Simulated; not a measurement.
# RaCl2 (CdCl2 type): from the first guess to the electronic structure, part 2 of 4

Task: find the zero-pressure cell of RaCl2 (CdCl2 type) and describe its electrons. The cell was built by placing the elements on the sites of a structure type; the runs don't test whether it is the stable form.

DFT PBEsol, scalar-relativistic, plane waves, PAW.

**4. Stepping to 58.841 Å³/atom, shape and atoms relaxed (PBEsol, 4×4×4 mesh)**

The input, input.yaml:

```yaml
crystal:
  lattice:
    - [2.473142193, 1.4278693109, 8.3313343187]
    - [-2.473142193, 1.4278693109, 8.3313343187]
    - [0.0, -2.8557386217, 8.3313343187]
  atoms:
    - { symbol: Ra, position: [0.0, 0.0, 0.0] }
    - { symbol: Cl, position: [0.2809311416, 0.2809311416, 0.2809311416] }
    - { symbol: Cl, position: [0.7190688584, 0.7190688584, 0.7190688584] }
basis:
  ecutwfc: 600
  ecutrho_ratio: 5
kpoints:
  mp_grid: { grid: [4, 4, 4] }
hamiltonian:
  xc: pbesol
scf:
  occupations: { method: gaussian, width: 0.05 }
output:
  forces: true
  stress: true
  eigenvalues: true
relax:
  f_tol: 0.01
  max_steps: 40
  cell: { stress_tol: 0.1, fix: [volume] }
```

Run with:

```bash
dft run input.yaml --threads 4 --pin off --max-ram 4096MiB --backend cpu --events-out ev --progress --plain --runs-dir out
```

Output:

```text
Warning: RAYON_NUM_THREADS=4 ignored (pool sized by the plan → 4); use --threads N
basis.fft_grid_basis auto: the FFT boxes are laid along the combinations [[1, 0, -1], [0, 1, -1], [0, 0, 1]] of the cell's own vectors, 4.946, 4.946 and 8.807 Å long. The dense box has 45×45×80 points. Along the cell's own vectors, as sized, it would have 80×80×80, 3.16 times as many. Of the 12 symmetry operations that the crystal satisfies within crystal.symmetry.tolerance (time reversal apart; of a slab, those that keep its plane) the dense box along the cell's own vectors carries 12, and the one as laid loses 8 of those. basis.fft_grid_basis: typed keeps the cell's own vectors: state it where this run's energies or levels are differenced outside the engine with another run's, or held beside a run that keeps those vectors.
Engine: dft, aarch64-unknown-linux-gnu
Pseudopotentials: kind: paw
Pseudopotential: Ra, paw, valence charge 20, recommended cutoff 540 eV (normal), Ra.paw
Pseudopotential: Cl, paw, valence charge 7, recommended cutoff 420 eV (normal), Cl.paw
Functional definition: PBEsol
  exchange = pbesol_x
  correlation = pbesol_c
Crystal: 3 atoms, lattice volume = 176.524 Å³
Basis set: ecut = 600 eV, 5895 PW (Γ), FFT grids on a1−a3, a2−a3, a3, exchange–correlation on 90×90×160 points (8 copies of the dense FFT grid, shifted against one another)
Bands: 21, of which v1, the nominal top of the filled ones, is band 17 counted from 1 (16 counted from 0)
Symmetry: 12 space group operations
Space group: R-3m (ITA 166), of the structure as read, at distance tolerance 5.6e-5 Å
k-points: 13 of 64
Non-local potential: Ra, projectors of the file, l = 0: 3, l = 1: 3, l = 2: 3, l = 3: 3
Non-local potential: Cl, projectors of the file, l = 0: 2, l = 1: 2, l = 2: 2
PAW form: soft (Blöchl's): semilocal exchange-correlation on the pseudo side does not see the compensation charge
PAW frozen core: Ra, regenerated for the run's functional, and the local potential with it (the file was generated under x = pbe(κ = 0.804, μ = 0.2195149727645171), c = pbe(β = 0.06672455060314922))
PAW frozen core: Cl, regenerated for the run's functional, and the local potential with it (the file was generated under x = pbe(κ = 0.804, μ = 0.2195149727645171), c = pbe(β = 0.06672455060314922))
PAW one-centre angular grid: Ra, 590 points (default); XC on 64 Gauss nodes
PAW one-centre angular grid: Cl, 110 points (default); XC on 64 Gauss nodes
Initial density: superposition of atomic densities (chi_scale 0.1, normalization cell, long waves kept (reshape's long-wave potential 0.14 eV rms))
Initial wavefunctions: pseudopotential atomic-orbital guess
Functional: x = pbesol(κ = 0.804, μ = 0.12345679012345678), c = pbesol(β = 0.046)
SCF iter   1: F=—  HF=-17317.420763 eV  |F-HF|=—  |Δ(HF+E_count)|=         —  Δρ=4.40e-2  dr2=8.89e0  ethr=3.10e-3  ⟨swp⟩=12.0  Hψ=2054  notcnv=0
preconditioner: auto → Resta (q_TF=auto, 2.073 Å⁻¹)  ε∞=2.4  [insulator: Δε(μ)=3.942 eV  Ē_g=11.075 eV  σ=0.050 eV  W_gap=1.00  n_scr=28 (ndim 8)  ℏωp=13.1 eV  f_vac=0.361  D(μ)=0.00/eV (n_scr^D=0)  ε∞_Penn≈2.4]
SCF iter   2: F=—  HF=-17314.449327 eV  |F-HF|=—  |Δ(HF+E_count)|=    2.97e0  Δρ=1.24e-2  dr2=8.26e-1  ethr=3.10e-3  ⟨swp⟩=5.2  Hψ=817  notcnv=0
SCF iter   3: F=—  HF=-17314.131166 eV  |F-HF|=—  |Δ(HF+E_count)|=   3.18e-1  Δρ=5.45e-3  dr2=1.32e-1  ethr=2.43e-3  ⟨swp⟩=4.6  Hψ=539  notcnv=0  defer=1
SCF iter   4: F=—  HF=-17314.101987 eV  |F-HF|=—  |Δ(HF+E_count)|=   2.92e-2  Δρ=1.46e-3  dr2=6.71e-3  ethr=3.89e-4  ⟨swp⟩=5.8  Hψ=694  notcnv=0
SCF iter   5: F=—  HF=-17314.107263 eV  |F-HF|=—  |Δ(HF+E_count)|=   5.28e-3  Δρ=3.91e-4  dr2=5.78e-4  ethr=1.97e-5  ⟨swp⟩=2.2  Hψ=483  notcnv=0
SCF iter   6: F=—  HF=-17314.107977 eV  |F-HF|=—  |Δ(HF+E_count)|=   7.14e-4  Δρ=8.25e-5  dr2=1.96e-5  ethr=1.70e-6  ⟨swp⟩=2.5  Hψ=461  notcnv=0
SCF iter   7: F=—  HF=-17314.108087 eV  |F-HF|=—  |Δ(HF+E_count)|=   1.10e-4  Δρ=3.57e-5  dr2=2.71e-6  ethr=5.78e-8  ⟨swp⟩=2.2  Hψ=465  notcnv=0
SCF iter   8: F=—  HF=-17314.108087 eV  |F-HF|=—  |Δ(HF+E_count)|=   6.28e-7  Δρ=7.05e-6  dr2=1.78e-7  ethr=7.97e-9  ⟨swp⟩=2.6  Hψ=464  notcnv=0
SCF iter   9: F=-17314.108087 eV  HF=-17314.108087 eV  |F-HF|=2.89e-9  |Δ(HF+E_count)|=   1.71e-7  Δρ=2.06e-6  dr2=9.50e-9  ethr=2.94e-10  ⟨swp⟩=9.9  Hψ=1841  notcnv=0
SCF 1 converged in 9 iterations: F = -17314.108087 eV  dr2 = 9.50e-9
relax step   1: F+E_penalty+E_count = -17314.10808664 eV  Δ(F+E_penalty+E_count) = +0.000e0 eV  max|allowed force component| = 3.078e-3 eV/Å  Δτ_max = 0.0000 Å  P = -0.219 GPa  Ω = 176.524 Å³  fix = [volume]  reactions: volume -0.219 GPa  (9 SCF iters, dr2 threshold 1.00e-7 eV, accepted)
[... 9 lines left out ...]
relax step   2: F+E_penalty+E_count = -17314.10940517 eV  Δ(F+E_penalty+E_count) = -1.319e-3 eV  max|allowed force component| = 3.843e-3 eV/Å  Δτ_max = 0.0010 Å  P = -0.152 GPa  Ω = 176.524 Å³  energy of the carried Pulay correction = -6.279e-8 eV  fix = [volume]  reactions: volume -0.152 GPa  (4 SCF iters, dr2 threshold 8.32e-8 eV, accepted)
[... 9 lines left out ...]
relax step   3: F+E_penalty+E_count = -17314.11105922 eV  Δ(F+E_penalty+E_count) = -1.654e-3 eV  max|allowed force component| = 9.630e-3 eV/Å  Δτ_max = 0.0122 Å  P = -0.049 GPa  Ω = 176.524 Å³  energy of the carried Pulay correction = -2.559e-7 eV  fix = [volume]  reactions: volume -0.049 GPa  (5 SCF iters, dr2 threshold 4.43e-8 eV, accepted)
[... 10 lines left out ...]
relax step   4: F+E_penalty+E_count = -17314.11105973 eV  Δ(F+E_penalty+E_count) = -5.144e-7 eV  max|allowed force component| = 9.608e-3 eV/Å  Δτ_max = 0.0000 Å  P = -0.049 GPa  Ω = 176.524 Å³  fix = [volume]  reactions: volume -0.049 GPa  stress off target by 2.12e-3 GPa on what of the cell is left free  SCF on the basis re-selected at this cell (its energy is not comparable with the rows above)  (4 SCF iters)
basis re-selected at this cell: Δ(F+E_penalty+E_count) = -5.144e-7 eV, ΔP = +0.000 GPa vs the last step (what re-selecting the basis moved, of the pressure what is left beyond the Pulay correction that the steps carried, after the strain that the cell walked since its last selection, with what the two solves' SCF thresholds leave and, on support functions, any second-order correction that the steps lacked; it is no measure of the basis error at this ecutwfc). The dense FFT grid was sized anew with the basis: this SCF ran on 45×45×81 points, the steps before it on 45×45×80, so part of this shift can come from that change (see relax.cell in the input reference). This SCF's stress stands 2.12e-3 GPa from its target on what of the cell is left free (relax.cell.stress_tol is 1.00e-1 GPa) and its largest allowed force component is 9.61e-3 eV/Å (relax.f_tol is 1.00e-2 eV/Å): within both
SCF converged after 4 iterations
Free energy (F): -17314.111060 eV
Harris-Foulkes:  -17314.111060 eV  (|F-HF|=2.51e-9)
Internal energy: -17314.111060 eV  (E = F + TS)
E sigma→0 (E₀):  -17314.111060 eV
Fermi energy:    1.533458 eV
--- Per-component energies (eV) ---
  E_band       = -798.395414
  E_kinetic    = 647.912622
  E_local      = -6032.414851  (includes V_loc(G=0)·N_el)
  E_nonlocal   = 546.205148
  E_hartree    = 2448.075859
  E_xc         = -806.621175
  E_vxc        = -439.270122  (∫ρ·V_xc dr)
  E_paw        = -12543.642550  (= ΣΔE_a)
  E_vpaw       = -416.980460  (= ΣTr[D̂ρ^β])
  E_aug_tail   = 0.000237  (compensation charges beyond the density's cutoff)
  E_ewald      = -1574.001429
  E_core_change = 0.375079  (= ΣΔE_core)
  E_smearing   = -0.000000  (= −TS)
  E_closure    = -0.000000  (closes the sum)
  Σ components = -17314.111060   (vs F -17314.111060, Δ=0.00e0)
--- Forces (eV/Å), atoms counted from 1 ---
  atom   1  Ra    -0.00000000     0.00000000    -0.00000000
  atom   2  Cl     0.00000000     0.00000000     0.00960757
  atom   3  Cl     0.00000000    -0.00000000    -0.00960757
  max |Σ_I F_I| component: 1.84e-30 eV/Å
--- Stress (GPa, compression-positive) ---
       -0.049915       0.000000      -0.000000
        0.000000      -0.049915       0.000000
       -0.000000       0.000000      -0.046738
  P = ⅓ Tr σ = -0.0489 GPa (-0.489 kbar)
--- Band table (eV; the first three rows and the last of 13) ---
  k-point 0: bands = ["-61.5756", "-61.5647", "-61.5647", "-61.5371", "-61.5371", "-27.6409", "-13.2514", "-13.2417", "-9.3618", "-9.3618", "-9.1887", "-2.1121", "-2.1121", "-1.9675", "-1.1681", "-1.1384", "-1.1384", "4.1502", "5.7414", "5.7414", "6.7141"]
  k-point 1: bands = ["-61.5756", "-61.5647", "-61.5647", "-61.5371", "-61.5371", "-27.6347", "-13.3667", "-13.2052", "-9.4241", "-9.3845", "-9.1769", "-2.0447", "-1.9073", "-1.8121", "-1.2877", "-1.1970", "-1.0878", "4.9435", "5.4336", "6.2728", "6.4038"]
  k-point 2: bands = ["-61.5756", "-61.5647", "-61.5647", "-61.5371", "-61.5371", "-27.6284", "-13.4743", "-13.1674", "-9.5395", "-9.4842", "-9.0314", "-2.2644", "-1.7188", "-1.3247", "-1.2939", "-1.2314", "-1.1430", "5.1457", "5.8925", "6.7191", "6.9722"]
  k-point 12: bands = ["-61.5756", "-61.5647", "-61.5647", "-61.5371", "-61.5371", "-27.6409", "-13.2511", "-13.2421", "-9.3618", "-9.3618", "-9.1886", "-2.1116", "-2.1116", "-1.9491", "-1.1974", "-1.1391", "-1.1391", "4.5595", "5.6024", "5.7455", "5.7455"]
--- Relaxed structure (3 steps of the walk, 3 accepted, 1 SCFs on fresh bases) ---
  F+E_penalty+E_count = -17314.11105973 eV   max|allowed force component| = 9.608e-3 eV/Å   (the final SCF, on the basis selected at the relaxed cell)
  cell:  # Å, volume = 176.5238 Å³
    - [2.4480002579360427, 1.413353607912659, 8.503345342418976]
    - [-2.4480002579360427, 1.413353607912659, 8.503345342418976]
    - [1.2640722240467253e-33, -2.826707215774286, 8.503345342427458]
  atoms:
    - { symbol: Ra, position: [-2.3135196057678055e-20, -2.313519605767825e-20, -2.313519605808322e-20] }
    - { symbol: Cl, position: [0.28048103842365707, 0.28048103842365707, 0.2804810384236571] }
    - { symbol: Cl, position: [0.7195189615763427, 0.7195189615763427, 0.7195189615763427] }
```

It took 7.6 s on 4 threads of Arm Neoverse V1, shared host; peak memory 0.86 GiB.

Relaxation path:

```
step  energy from step 1 (meV/atom)  largest force component (eV/Å)  pressure (GPa)  volume (Å³/atom)
   1                            0.0                           0.003           -0.22            58.841
   2                           -0.4                           0.004           -0.15            58.841
   3                           -1.0                           0.010           -0.05            58.841
   4                           -1.0                           0.010           -0.05            58.841
```

Step 1 is the start. Step 4 repeats the geometry before it on a plane-wave basis chosen anew for the final cell, which leaves the energy as it was. The run keeps the 12 symmetry operations that it found, so it can't reach a distortion that breaks them.

In short: volume 58.841 Å³/atom, pressure -0.05 GPa, mesh gap 5.23 eV.

**5. The same volume on a finer mesh, shape and atoms relaxed**

The input, input.yaml:

```yaml
crystal:
  lattice:
    - [2.4480002579, 1.4133536079, 8.5033453424]
    - [-2.4480002579, 1.4133536079, 8.5033453424]
    - [0.0, -2.8267072158, 8.5033453424]
  atoms:
    - { symbol: Ra, position: [0.0, 0.0, 0.0] }
    - { symbol: Cl, position: [0.2804810384, 0.2804810384, 0.2804810384] }
    - { symbol: Cl, position: [0.7195189616, 0.7195189616, 0.7195189616] }
basis:
  ecutwfc: 600
  ecutrho_ratio: 5
kpoints:
  mp_grid: { grid: [6, 6, 6] }
hamiltonian:
  xc: pbesol
scf:
  occupations: { method: gaussian, width: 0.05 }
output:
  forces: true
  stress: true
  eigenvalues: true
relax:
  f_tol: 0.01
  max_steps: 40
  cell: { stress_tol: 0.1, fix: [volume] }
```

Run with:

```bash
dft run input.yaml --threads 4 --pin off --max-ram 4096MiB --backend cpu --events-out ev --progress --plain --runs-dir out
```

Output:

```text
Warning: RAYON_NUM_THREADS=4 ignored (pool sized by the plan → 4); use --threads N
basis.fft_grid_basis auto: the FFT boxes are laid along the combinations [[1, 0, -1], [0, 1, -1], [0, 0, 1]] of the cell's own vectors, 4.896, 4.896 and 8.961 Å long. The dense box has 45×45×81 points. Along the cell's own vectors, as sized, it would have 81×81×81, 3.24 times as many. Of the 12 symmetry operations that the crystal satisfies within crystal.symmetry.tolerance (time reversal apart; of a slab, those that keep its plane) the dense box along the cell's own vectors carries 12, and the one as laid loses 8 of those. basis.fft_grid_basis: typed keeps the cell's own vectors: state it where this run's energies or levels are differenced outside the engine with another run's, or held beside a run that keeps those vectors.
[... 7 set-up lines as earlier in the session ...]
Crystal: 3 atoms, lattice volume = 176.524 Å³
Basis set: ecut = 600 eV, 5871 PW (Γ), FFT grids on a1−a3, a2−a3, a3, exchange–correlation on 90×90×162 points (8 copies of the dense FFT grid, shifted against one another)
Bands: 21, of which v1, the nominal top of the filled ones, is band 17 counted from 1 (16 counted from 0)
[... 2 set-up lines as earlier in the session ...]
k-points: 32 of 216
[... 7 set-up lines as earlier in the session ...]
Initial density: superposition of atomic densities (chi_scale 0.1, normalization cell, long waves kept (reshape's long-wave potential 0.16 eV rms))
[... 2 set-up lines as earlier in the session ...]
SCF iter   1: F=—  HF=-17317.520855 eV  |F-HF|=—  |Δ(HF+E_count)|=         —  Δρ=4.45e-2  dr2=9.29e0  ethr=3.10e-3  ⟨swp⟩=12.8  Hψ=5301  notcnv=0
preconditioner: auto → Resta (q_TF=auto, 2.073 Å⁻¹)  ε∞=2.4  [insulator: Δε(μ)=3.994 eV  Ē_g=11.090 eV  σ=0.050 eV  W_gap=1.00  n_scr=28 (ndim 8)  ℏωp=13.1 eV  f_vac=0.365  D(μ)=0.00/eV (n_scr^D=0)  ε∞_Penn≈2.4]
SCF iter   2: F=—  HF=-17314.449591 eV  |F-HF|=—  |Δ(HF+E_count)|=    3.07e0  Δρ=1.24e-2  dr2=8.19e-1  ethr=3.10e-3  ⟨swp⟩=5.0  Hψ=2031  notcnv=0
SCF iter   3: F=—  HF=-17314.136389 eV  |F-HF|=—  |Δ(HF+E_count)|=   3.13e-1  Δρ=5.54e-3  dr2=1.35e-1  ethr=2.41e-3  ⟨swp⟩=5.3  Hψ=1443  notcnv=0  defer=3
SCF iter   4: F=—  HF=-17314.105360 eV  |F-HF|=—  |Δ(HF+E_count)|=   3.10e-2  Δρ=1.44e-3  dr2=6.59e-3  ethr=3.97e-4  ⟨swp⟩=5.9  Hψ=1709  notcnv=0  defer=3
SCF iter   5: F=—  HF=-17314.110447 eV  |F-HF|=—  |Δ(HF+E_count)|=   5.09e-3  Δρ=3.89e-4  dr2=5.76e-4  ethr=1.94e-5  ⟨swp⟩=2.1  Hψ=1091  notcnv=0
SCF iter   6: F=—  HF=-17314.111129 eV  |F-HF|=—  |Δ(HF+E_count)|=   6.81e-4  Δρ=8.02e-5  dr2=1.92e-5  ethr=1.69e-6  ⟨swp⟩=2.9  Hψ=1139  notcnv=0
SCF iter   7: F=—  HF=-17314.111235 eV  |F-HF|=—  |Δ(HF+E_count)|=   1.07e-4  Δρ=3.76e-5  dr2=3.00e-6  ethr=5.66e-8  ⟨swp⟩=2.2  Hψ=1202  notcnv=0
SCF iter   8: F=—  HF=-17314.111235 eV  |F-HF|=—  |Δ(HF+E_count)|=   9.06e-7  Δρ=7.50e-6  dr2=1.99e-7  ethr=8.81e-9  ⟨swp⟩=2.8  Hψ=1180  notcnv=0
SCF iter   9: F=-17314.111234 eV  HF=-17314.111234 eV  |F-HF|=4.52e-9  |Δ(HF+E_count)|=   1.82e-7  Δρ=2.40e-6  dr2=1.22e-8  ethr=2.94e-10  ⟨swp⟩=10.7  Hψ=4720  notcnv=0
SCF 1 converged in 9 iterations: F = -17314.111234 eV  dr2 = 1.22e-8
relax step   1: F+E_penalty+E_count = -17314.11123435 eV  Δ(F+E_penalty+E_count) = +0.000e0 eV  max|allowed force component| = 9.602e-3 eV/Å  Δτ_max = 0.0000 Å  P = -0.050 GPa  Ω = 176.524 Å³  fix = [volume]  reactions: volume -0.050 GPa  (9 SCF iters, dr2 threshold 1.00e-7 eV, accepted)
Initial density: handed on by an earlier stage of this run
Initial wavefunctions: pseudopotential atomic-orbital guess (no wavefunctions were taken with the density)
iter 1 solved again at ethr=2.34e-6 eV; its pass at ethr=3.10e-3 eV (dr2=7.96e-4 eV) is discarded
SCF iter   1: F=—  HF=-17314.111156 eV  |F-HF|=—  |Δ(HF+E_count)|=         —  Δρ=2.47e-6  dr2=1.11e-8  ethr=2.34e-6  ⟨swp⟩=3.8  Hψ=6371  notcnv=0
eigensolver tolerance schedule: the retry pair's looser diagonalisation over-reported the residual by 71976.45 of it (diagonalisation noise at an unbounded share of the residual, at the tolerance the schedule requests for it); recorded, not acted on — ethr = c·dr2/N_el stays at c = 1.0e-1
preconditioner: auto → Resta (q_TF=auto, 2.073 Å⁻¹)  ε∞=2.2  [insulator: Δε(μ)=5.210 eV  Ē_g=11.728 eV  σ=0.050 eV  W_gap=1.00  n_scr=28 (ndim 8)  ℏωp=13.1 eV  f_vac=0.443  D(μ)=0.00/eV (n_scr^D=0)  ε∞_Penn≈2.2  vacuum switching on, ρ_ref=1.0e-2 e/Å³]
SCF iter   2: F=—  HF=-17314.111234 eV  |F-HF|=—  |Δ(HF+E_count)|=   7.79e-5  Δρ=1.02e-6  dr2=2.54e-9  ethr=3.25e-11  ⟨swp⟩=4.1  Hψ=2052  notcnv=0
SCF iter   3: F=—  HF=-17314.111234 eV  |F-HF|=—  |Δ(HF+E_count)|=  6.44e-10  Δρ=3.02e-7  dr2=1.99e-10  ethr=7.48e-12  ⟨swp⟩=2.5  Hψ=1085  notcnv=0
SCF iter   4: F=-17314.111234 eV  HF=-17314.111234 eV  |F-HF|=6.18e-11  |Δ(HF+E_count)|=  3.57e-10  Δρ=1.04e-7  dr2=3.07e-11  ethr=1.00e-12  ⟨swp⟩=7.2  Hψ=3119  notcnv=0
SCF 2 converged in 4 iterations: F = -17314.111234 eV  dr2 = 3.07e-11
relax step   2: F+E_penalty+E_count = -17314.11123435 eV  Δ(F+E_penalty+E_count) = -5.497e-9 eV  max|allowed force component| = 9.607e-3 eV/Å  Δτ_max = 0.0000 Å  P = -0.050 GPa  Ω = 176.524 Å³  fix = [volume]  reactions: volume -0.050 GPa  stress off target by 2.96e-3 GPa on what of the cell is left free  SCF on the basis re-selected at this cell (its energy is not comparable with the rows above)  (4 SCF iters)
basis re-selected at this cell: Δ(F+E_penalty+E_count) = -5.497e-9 eV, ΔP = +0.000 GPa vs the last step (what re-selecting the basis moved, of the pressure what is left beyond the Pulay correction that the steps carried, after the strain that the cell walked since its last selection, with what the two solves' SCF thresholds leave and, on support functions, any second-order correction that the steps lacked; it is no measure of the basis error at this ecutwfc). This SCF's stress stands 2.96e-3 GPa from its target on what of the cell is left free (relax.cell.stress_tol is 1.00e-1 GPa) and its largest allowed force component is 9.61e-3 eV/Å (relax.f_tol is 1.00e-2 eV/Å): within both
SCF converged after 4 iterations
Free energy (F): -17314.111234 eV
Harris-Foulkes:  -17314.111234 eV  (|F-HF|=6.18e-11)
Internal energy: -17314.111234 eV  (E = F + TS)
E sigma→0 (E₀):  -17314.111234 eV
Fermi energy:    1.545623 eV
--- Per-component energies (eV) ---
  E_band       = -798.399644
  E_kinetic    = 647.910426
  E_local      = -6032.409663  (includes V_loc(G=0)·N_el)
  E_nonlocal   = 546.205149
  E_hartree    = 2448.071790
  E_xc         = -806.620480
  E_vxc        = -439.269216  (∫ρ·V_xc dr)
  E_paw        = -12543.642344  (= ΣΔE_a)
  E_vpaw       = -416.980235  (= ΣTr[D̂ρ^β])
  E_aug_tail   = 0.000237  (compensation charges beyond the density's cutoff)
  E_ewald      = -1574.001429
  E_core_change = 0.375079  (= ΣΔE_core)
  E_smearing   = -0.000000  (= −TS)
  E_closure    = -0.000000  (closes the sum)
  Σ components = -17314.111234   (vs F -17314.111234, Δ=0.00e0)
--- Forces (eV/Å), atoms counted from 1 ---
  atom   1  Ra    -0.00000000    -0.00000000    -0.00000000
  atom   2  Cl     0.00000000     0.00000000     0.00960679
  atom   3  Cl    -0.00000000    -0.00000000    -0.00960679
  max |Σ_I F_I| component: 2.31e-18 eV/Å
--- Stress (GPa, compression-positive) ---
       -0.051174       0.000000       0.000000
        0.000000      -0.051174      -0.000000
        0.000000      -0.000000      -0.046741
  P = ⅓ Tr σ = -0.0497 GPa (-0.497 kbar)
--- Band table (eV; the first three rows and the last of 32) ---
  k-point 0: bands = ["-61.5756", "-61.5648", "-61.5648", "-61.5372", "-61.5372", "-27.6409", "-13.2517", "-13.2419", "-9.3618", "-9.3618", "-9.1887", "-2.1123", "-2.1123", "-1.9677", "-1.1683", "-1.1387", "-1.1387", "4.1501", "5.7413", "5.7413", "6.7139"]
  k-point 1: bands = ["-61.5756", "-61.5648", "-61.5648", "-61.5372", "-61.5372", "-27.6378", "-13.3104", "-13.2238", "-9.3932", "-9.3261", "-9.2301", "-2.0090", "-1.9998", "-1.9496", "-1.2500", "-1.1699", "-1.1194", "4.5788", "5.4888", "5.9869", "6.6089"]
  k-point 2: bands = ["-61.5756", "-61.5648", "-61.5648", "-61.5372", "-61.5371", "-27.6316", "-13.4216", "-13.1867", "-9.4616", "-9.4544", "-9.1048", "-2.1433", "-1.8097", "-1.6368", "-1.2686", "-1.2190", "-1.0858", "5.1206", "5.6122", "6.2855", "6.6356"]
  k-point 31: bands = ["-61.5756", "-61.5648", "-61.5648", "-61.5372", "-61.5372", "-27.6409", "-13.2514", "-13.2423", "-9.3618", "-9.3618", "-9.1887", "-2.1118", "-2.1118", "-1.9493", "-1.1976", "-1.1393", "-1.1393", "4.5593", "5.6023", "5.7455", "5.7455"]
--- Relaxed structure (1 steps of the walk, 1 accepted, 1 SCFs on fresh bases) ---
  F+E_penalty+E_count = -17314.11123435 eV   max|allowed force component| = 9.607e-3 eV/Å   (the final SCF, on the basis selected at the relaxed cell)
  cell:  # Å, volume = 176.5238 Å³
    - [2.4480002579217897, 1.41335360788742, 8.5033453424]
    - [-2.4480002579217897, 1.41335360788742, 8.5033453424]
    - [0.0, -2.8267072157748387, 8.5033453424]
  atoms:
    - { symbol: Ra, position: [0.0, 0.0, 0.0] }
    - { symbol: Cl, position: [0.28048103840000005, 0.28048103840000005, 0.2804810384] }
    - { symbol: Cl, position: [0.7195189616000001, 0.7195189616000001, 0.7195189616] }
```

Run time: 8.5 s. Hardware: 4 threads of Arm Neoverse V1, shared host; peak memory 0.93 GiB.

How the relaxation went:

```csv
step,energy from step 1 (meV/atom),largest force component (eV/Å),pressure (GPa),volume (Å³/atom)
1,0.0,0.010,-0.05,58.841
2,0.0,0.010,-0.05,58.841
```

Step 1 is the start. Step 2 repeats the geometry before it on a plane-wave basis chosen anew for the final cell, which leaves the energy as it was. The run keeps the 12 symmetry operations that it found, so it can't reach a distortion that breaks them.

Result: volume 58.841 Å³/atom, pressure -0.05 GPa, gap on the mesh 5.21 eV.

[end of part 2 of 4]
